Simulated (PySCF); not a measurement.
# PdH5S5 (-3): ligand-field states, part 2 of 2

PySCF 2.14.0. Atoms count from 0.

## 6. Ligand-field states: state-averaged CASSCF (apical angle at 110°) in water

The job: settings as JSON, then the geometry in Å.

```
{"job": {"kind": "lf", "basis": {"metal": "x2c-TZVPall", "ligand": "x2c-SVPall"}, "nevpt": true, "solvent": "water", "reuse": true}, "charge": -3, "metal": "Pd", "open_shell": "d8"}
Pd     0.000000     0.000000     0.000000
S      0.000000     0.000000     2.540000
H      1.320000     0.000000     2.790000
S      2.386819     0.000000    -0.868731
H      2.621742     1.320000    -0.954236
S     -2.386819     0.000000    -0.868731
H     -2.621742    -1.320000    -0.954236
S      0.000000     2.386819    -0.868731
H     -1.320000     2.621742    -0.954236
S     -0.000000    -2.386819    -0.868731
H      1.320000    -2.621742    -0.954236
```

Level: state-averaged CASSCF of the metal d shell, SC-NEVPT2 on the averaged canonical orbitals, state-interaction spin-orbit coupling.

Output:

```text
basis functions 178, electrons 134, active (8e, 5o)
start from the orbitals of the previous structure
stage 1: DIIS on the effective Fock matrix, level shift 0.30
cycle   1  E = -7037.8348023860  dE = -7.038e+03  max|g| = 4.266e+00
cycle   2  E = -7038.3615637590  dE = -5.268e-01  max|g| = 1.684e-01
cycle   3  E = -7038.4215660457  dE = -6.000e-02  max|g| = 8.316e-02
cycle   4  E = -7038.4346135739  dE = -1.305e-02  max|g| = 4.192e-02
cycle   5  E = -7038.4330135290  dE =  1.600e-03  max|g| = 2.524e-02
cycle   6  E = -7038.4190162987  dE =  1.400e-02  max|g| = 4.719e-02
cycle   7  E = -7038.3594740961  dE =  5.954e-02  max|g| = 1.008e-01
cycle   8  E = -7038.2888589422  dE =  7.062e-02  max|g| = 1.852e-01
cycle   9  E = -7038.2207264943  dE =  6.813e-02  max|g| = 2.587e-01
cycle  10  E = -7038.1695222031  dE =  5.120e-02  max|g| = 2.469e-01
cycle  11  E = -7038.1291091552  dE =  4.041e-02  max|g| = 3.334e-01
cycle  12  E = -7038.1142098582  dE =  1.490e-02  max|g| = 3.460e-01
cycle  13  E = -7038.1231607663  dE = -8.951e-03  max|g| = 3.359e-01
cycle  14  E = -7038.1479427130  dE = -2.478e-02  max|g| = 3.098e-01
cycle  15  E = -7038.1795341005  dE = -3.159e-02  max|g| = 2.767e-01
stage 2: quasi-Newton rotations from the point of smallest gradient
cycle  17  E = -7038.4379948617  dE = -4.981e-03  max|g| = 2.181e-02
cycle  18  E = -7038.4387189159  dE = -7.241e-04  max|g| = 2.552e-02
cycle  19  E = -7038.4391841989  dE = -4.653e-04  max|g| = 1.351e-03
cycle  20  E = -7038.4391937715  dE = -9.573e-06  max|g| = 4.084e-04
cycle  21  E = -7038.4391953897  dE = -1.618e-06  max|g| = 1.740e-04
cycle  22  E = -7038.4391954834  dE = -9.368e-08  max|g| = 7.117e-05
cycle  23  E = -7038.4391954974  dE = -1.397e-08  max|g| = 1.304e-05
cycle  24  E = -7038.4391954985  dE = -1.068e-09  max|g| = 5.069e-06
converged average energy = -7038.4391954985

 mult deg   label        CASSCF/cm-1   NEVPT2/cm-1
   3   1   3F                  0.0           0.0
   1   1   1D               6084.8         493.3
   3   1   3F               3420.7        5124.9
   3   1   3F               4467.3        6855.5
   1   1   1D              10321.1        8641.3
   1   1   1D              13978.0       13669.4
   1   1   1D              15051.4       15442.5
   3   1   3F              11200.7       16973.7
   3   1   3F              14757.8       20885.0
   3   1   3F              14967.1       21951.6
   3   1   3F              14355.1       22685.4
   1   1   1G              21050.5       24046.5
   3   1   3P              20246.5       24213.3
   1   1   1G              23196.5       24637.1
   1   1   1G              24206.8       27501.1
   1   1   1G              25373.6       28598.0
   3   1   3P              23898.3       29281.3
   1   1   1D              24439.9       29656.1
   3   1   3P              24160.6       30408.7
   1   1   1G              27530.7       31860.2
   1   1   1G              29473.0       34655.8
   1   1   1G              31832.6       38961.1
   1   1   1G              32946.1       39689.2
   1   1   1G              33038.3       40794.7
   1   1   1S              53161.0       55566.1

spin-orbit levels / cm-1
      0.00  x1  3F 0.94 3F 0.04
     65.51  x1  3F 0.95 3F 0.05
    116.68  x1  3F 0.96
    549.81  x1  1D 0.94 3F 0.03
   5197.92  x1  3F 0.85 3F 0.06 1D 0.04
   5251.15  x1  3F 0.79 3F 0.19
   5685.80  x1  3F 0.94 3F 0.04
   6888.82  x1  3F 0.73 1D 0.22
   7313.02  x1  3F 0.95
   7827.84  x1  3F 0.78 3F 0.16 3F 0.05
   9621.02  x1  1D 0.73 3F 0.17 3F 0.08
  14061.08  x1  1D 0.95
  15756.34  x1  1D 0.96
  17090.11  x1  3F 0.85 3F 0.07 3F 0.05
  17225.69  x1  3F 0.91 3F 0.06
  17264.87  x1  3F 0.93 3F 0.05
  20503.04  x1  3F 0.58 3F 0.25 3F 0.11
  20798.27  x1  3F 0.68 3F 0.20 3F 0.07
  21199.89  x1  3F 0.71 3F 0.15 3F 0.06
  21560.52  x1  3F 0.49 3F 0.15 3F 0.11
  21623.63  x1  3F 0.43 3F 0.24 3F 0.22
  22401.45  x1  3F 0.91 3F 0.04 1G 0.03
  23695.24  x1  3F 0.73 3F 0.17 3P 0.07
  23956.88  x1  3F 0.56 3F 0.23 3P 0.19
  24411.81  x1  3F 0.62 3F 0.15 3F 0.13
  24741.42  x1  1G 0.93 3F 0.04
  24908.65  x1  3P 0.89 3F 0.06
  24936.58  x1  3P 0.83 3F 0.07 3F 0.03
  24984.89  x1  3P 0.72 3F 0.17 3F 0.05
  25729.24  x1  1G 0.81 3F 0.12
```

Wall time 20 s (1 thread of Arm Neoverse V1, shared host); peak memory 0.51 GiB.

Warnings kept with the result: strongly covalent, metal-shell active space is small for this complex.

Key values:

```
             quantity      value
spin-orbit constant ζ  1311 cm⁻¹
```

Powder susceptibility:

```csv
T (K),χT (cm³ K/mol),μ(eff)
2,0.053,0.65
20,0.521,2.04
100,1.337,3.27
300,1.421,3.37
```

## 7. The runs side by side

From the NEVPT2 states (cm⁻¹; the spread is that of the fitted one-electron ligand-field levels):

```
step              setting  ground state  next state  orbital spread  Racah B     ζ  μ(eff), 300 K
   2             as given            3F   1G at 983           21334      850  1325           3.26
   3   apical angle at 90            3F  1G at 1172           21710      842  1329           3.19
   4   apical angle at 95            3F  1G at 1416           21675      871  1329           3.22
   5  apical angle at 105            3F   1G at 715           20892      823  1319           3.31
   6  apical angle at 110            3F   1D at 493           20363      791  1311           3.37
```

## 8. Outcome

The summary covers parts 1 to 2.

| quantity | value |
| --- | --- |
| spin-orbit constant ζ (step 2, state-averaged CASSCF in water) | 1325 cm⁻¹ |
| ground multiplicity, μ(eff) at 300 K (step 2, 5 donors at 2.54 Å) | 3, 3.26 μB |
| ground multiplicity, μ(eff) at 300 K (step 3, 5 donors at 2.54 Å) | 3, 3.19 μB |
| ground multiplicity, μ(eff) at 300 K (step 4, 5 donors at 2.54 Å) | 3, 3.22 μB |
| ground multiplicity, μ(eff) at 300 K (step 5, 5 donors at 2.54 Å) | 3, 3.31 μB |
| ground multiplicity, μ(eff) at 300 K (step 6, 5 donors at 2.54 Å) | 3, 3.37 μB |

In step 2 the ground spin is not settled: NEVPT2 puts multiplicity 3 lowest, 983 cm⁻¹ below multiplicity 1, within the method's error. In step 2, χT goes from 0.09 at 2 K to 1.33 cm³ K/mol at 300 K, as higher levels fill or mix in. In step 3 the ground spin is not settled: NEVPT2 puts multiplicity 3 lowest, 1172 cm⁻¹ below multiplicity 1, within the method's error. In step 4 the ground spin is not settled: NEVPT2 puts multiplicity 3 lowest, 1416 cm⁻¹ below multiplicity 1, within the method's error. In step 5 the ground spin is not settled: NEVPT2 puts multiplicity 3 lowest, 715 cm⁻¹ below multiplicity 1, within the method's error. In step 6 the ground spin is not settled: NEVPT2 puts multiplicity 3 lowest, 493 cm⁻¹ below multiplicity 1, within the method's error. The spread of the ligand-field levels runs from 20363 cm⁻¹ (apical angle at 110) to 21710 cm⁻¹ (apical angle at 90); μ(eff) at 300 K: 3.19 to 3.37 μB. The bonding is strongly covalent, and an active space of the metal's shell alone is small for it, so these values are rough.
